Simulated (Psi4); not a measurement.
**UDSD-PBEP86/def2-SVPD (core potential, density fitting for correlation) run of SnH3O2 (SMILES [OH][SnH][OH])**

What is the vertical doublet–quartet gap of SnH3O2 at UDSD-PBEP86/def2-SVPD (core potential, density fitting for correlation)? 

Program for the calculation: Psi4 1.11.

3 further runs of the same task are left out: 3 that didn't finish.

### Step 1. The molecule

The species is SnH3O2 (6 atoms), meant as a doublet with charge 0. As SMILES, `[OH][SnH][OH]`. Geometry: relaxed at PBE0-D4/def2-TZVP. This is one conformer, not always the lowest.

Bond lengths: O1–Sn2 1.978 Å, Sn2–O3 1.963 Å, O1–H4 0.960 Å, Sn2–H5 1.748 Å, O3–H6 0.962 Å. Angles: O1–Sn2–O3 99.7°, O1–Sn2–H5 110.6°, O3–Sn2–H5 104.3°, Sn2–O1–H4 115.0°, Sn2–O3–H6 112.0°.

### Step 2. The energy at UDSD-PBEP86/def2-SVPD (core potential, density fitting for correlation)

Contents of h3o2sn.xyz:

```xyz
6
H3O2Sn
O     -1.248300    -0.684700    -0.233400
Sn     0.417000     0.302500    -0.639600
O      1.413900    -0.038300     1.016700
H     -1.852000    -0.783400    -0.973600
H      0.128600     2.026100    -0.624300
H      1.182700    -0.886000     1.408100
```

Contents of h3o2sn_ase.py:

```python
import numpy as np
from ase.calculators.psi4 import Psi4
from ase.io import read

mol = read('h3o2sn.xyz')
calc = Psi4(atoms=mol, method='dsd-pbep86', basis='def2-SVPD', memory='2200MB', num_threads=1, charge=0, multiplicity=2, label='h3o2sn', reference='uks')
calc.psi4.set_options({'puream': True, 'e_convergence': 1e-09, 'd_convergence': 1e-08, 'scf_type': 'pk', 'dft_radial_points': 99, 'dft_spherical_points': 590, 'num_frozen_docc': 6, 'maxiter': 100})
mol.calc = calc

print(f'energy: {mol.get_potential_energy():.6f} eV')
```

The run is started by

```sh
$ python h3o2sn_ase.py
```

h3o2sn.dat:

```text
[...]
    !!!  WARNING: ECP capability is in beta. Please check occupations closely.  !!!
[...]
  Running in c1 symmetry.
[...]
  Nuclear repulsion =  136.297544318308439
[...]
  Multiplicity = 2
[...]
  Nalpha       = 21
  Nbeta        = 20
[...]
    Number of basis functions: 102
[...]
   @UKS iter   1:  -365.13353908034321   -1.63705e+00   8.43267e-03 DIIS/ADIIS
[...]
   @UKS iter  15:  -365.44520341524833   -6.82121e-12   4.89594e-09 DIIS
[...]
   @S^2 Observed:                7.609292088E-01
[...]
    Orbital Energies [Eh]
    ---------------------
    Alpha Occupied:
       1A    -20.062201     2A    -20.055998     3A     -5.630503
       4A     -3.875144     5A     -3.872152     6A     -3.870108
       7A     -1.278411     8A     -1.264830     9A     -1.250878
      10A     -1.248680    11A     -1.247288    12A     -1.173913
      13A     -1.147063    14A     -0.657372    15A     -0.594123
      16A     -0.534224    17A     -0.477060    18A     -0.460273
      19A     -0.438908    20A     -0.432637    21A     -0.309680
    Alpha Virtual:
      22A      0.030267    23A      0.044186    24A      0.054760
      25A      0.088826    26A      0.116488    27A      0.127670
[...]
  @UKS Final Energy:  -365.44520341524833
   => Energetics <=
    Nuclear Repulsion Energy =            136.2975443183084394
    One-Electron Energy =                -856.8432464358259040
    Two-Electron Energy =                 365.5515637052305919
    DFT Exchange-Correlation Energy =     -10.4510650029614229
    Empirical Dispersion Energy =           0.0000000000000000
    VV10 Nonlocal Energy =                  0.0000000000000000
    Total Energy =                       -365.4452034152483293
[...]
 Multipole Moments:
 ------------------------------------------------------------------------------------
     Multipole            Electronic (a.u.)      Nuclear  (a.u.)        Total (a.u.)
 ------------------------------------------------------------------------------------
 L = 1.  Multiply by 2.5417464519 to convert [e a0] to [Debye]
 Dipole X            :          7.0577000           -7.2405098           -0.1828098
 Dipole Y            :         10.1369350          -10.2161760           -0.0792410
 Dipole Z            :        -18.1858648           17.0770848           -1.1087800
 Magnitude           :                                                    1.1265396
[...]
```

Standard output:

```text
energy: -9951.707439 eV
```

Run time: 34 s. Hardware: 1 thread of Intel Xeon Platinum 8259CL at 2.50GHz (Skylake/Cascade Lake), shared host; peak memory 0.88 GiB.

### Step 3. The quartet at the same level

h3o2sn.xyz is that of step 2.

Contents of h3o2sn.py:

```python
import psi4

psi4.set_memory(2200000000)
psi4.set_num_threads(1)
psi4.set_output_file('run.log', False)

with open('h3o2sn.xyz') as f:
    atoms = ''.join(f.readlines()[2:])
m = psi4.geometry('0 4\n' + atoms + 'symmetry c1')

psi4.set_options({
    'basis': 'def2-SVPD',
    'reference': 'uks',
    'puream': True,
    'e_convergence': 1e-09,
    'd_convergence': 1e-08,
    'scf_type': 'pk',
    'dft_radial_points': 99,
    'dft_spherical_points': 590,
    'num_frozen_docc': 6,
    'maxiter': 100,
})

e, wfn = psi4.energy("dsd-pbep86", molecule=m, return_wfn=True)
print('E =', round(e, 9))
```

The run is started by

```sh
$ python h3o2sn.py
```

run.log:

```text
[...]
    !!!  WARNING: ECP capability is in beta. Please check occupations closely.  !!!
[...]
  Running in c1 symmetry.
[...]
  Nuclear repulsion =  136.297544318308439
[...]
  Multiplicity = 4
[...]
  Nalpha       = 22
  Nbeta        = 19
[...]
    Number of basis functions: 102
[...]
   @UKS iter   1:  -364.84895280449012   -1.35247e+00   8.36492e-03 DIIS/ADIIS
[...]
   @UKS iter  39:  -365.22724788981503   -1.30171e-11   5.11044e-09 DIIS
[...]
   @S^2 Observed:                3.764050575E+00
[...]
    Orbital Energies [Eh]
    ---------------------
    Alpha Occupied:
       1A    -20.259955     2A    -20.069935     3A     -5.638933
       4A     -3.883723     5A     -3.881270     6A     -3.877275
       7A     -1.412263     8A     -1.280212     9A     -1.261018
      10A     -1.257521    11A     -1.255401    12A     -1.253843
      13A     -1.170147    14A     -0.779873    15A     -0.717928
      16A     -0.681274    17A     -0.622700    18A     -0.526333
      19A     -0.477619    20A     -0.451991    21A     -0.332561
      22A     -0.150297
    Alpha Virtual:
      23A      0.023140    24A      0.041124    25A      0.064161
[...]
  @UKS Final Energy:  -365.22724788981503
   => Energetics <=
    Nuclear Repulsion Energy =            136.2975443183084394
    One-Electron Energy =                -854.8908893792672643
    Two-Electron Energy =                 363.7895125787209167
    DFT Exchange-Correlation Energy =     -10.4234154075770924
    Empirical Dispersion Energy =           0.0000000000000000
    VV10 Nonlocal Energy =                  0.0000000000000000
    Total Energy =                       -365.2272478898150325
[...]
 Multipole Moments:
 ------------------------------------------------------------------------------------
     Multipole            Electronic (a.u.)      Nuclear  (a.u.)        Total (a.u.)
 ------------------------------------------------------------------------------------
 L = 1.  Multiply by 2.5417464519 to convert [e a0] to [Debye]
 Dipole X            :          6.7702027           -7.2405098           -0.4703071
 Dipole Y            :          9.4406947          -10.2161760           -0.7754813
 Dipole Z            :        -17.0422779           17.0770848            0.0348069
 Magnitude           :                                                    0.9076186
[...]
```

The script printed:

```text
E = -365.47440759
```

Run time: 75 s. Hardware: 1 thread of Intel Xeon Platinum 8259CL at 2.50GHz (Skylake/Cascade Lake), shared host; peak memory 0.86 GiB.

### Step 4. Results

At UDSD-PBEP86/def2-SVPD (core potential, density fitting for correlation), 6 core orbitals frozen:

```
                                                         quantity          value
                                            doublet: total energy  -365.71851 Eh
doublet: HOMO energy (SCF part's orbitals) (highest over α and β)       -8.43 eV
 doublet: LUMO energy (SCF part's orbitals) (lowest over α and β)       -1.54 eV
                                                    doublet: ⟨S²⟩          0.761
                                            quartet: total energy  -365.47441 Eh
quartet: HOMO energy (SCF part's orbitals) (highest over α and β)       -4.09 eV
 quartet: LUMO energy (SCF part's orbitals) (lowest over α and β)       -3.66 eV
                                                    quartet: ⟨S²⟩          3.764
                 vertical energy of the quartet above the doublet       6.642 eV
```

What this shows: At this shape the quartet lies 6.64 eV (641 kJ/mol) above the doublet.
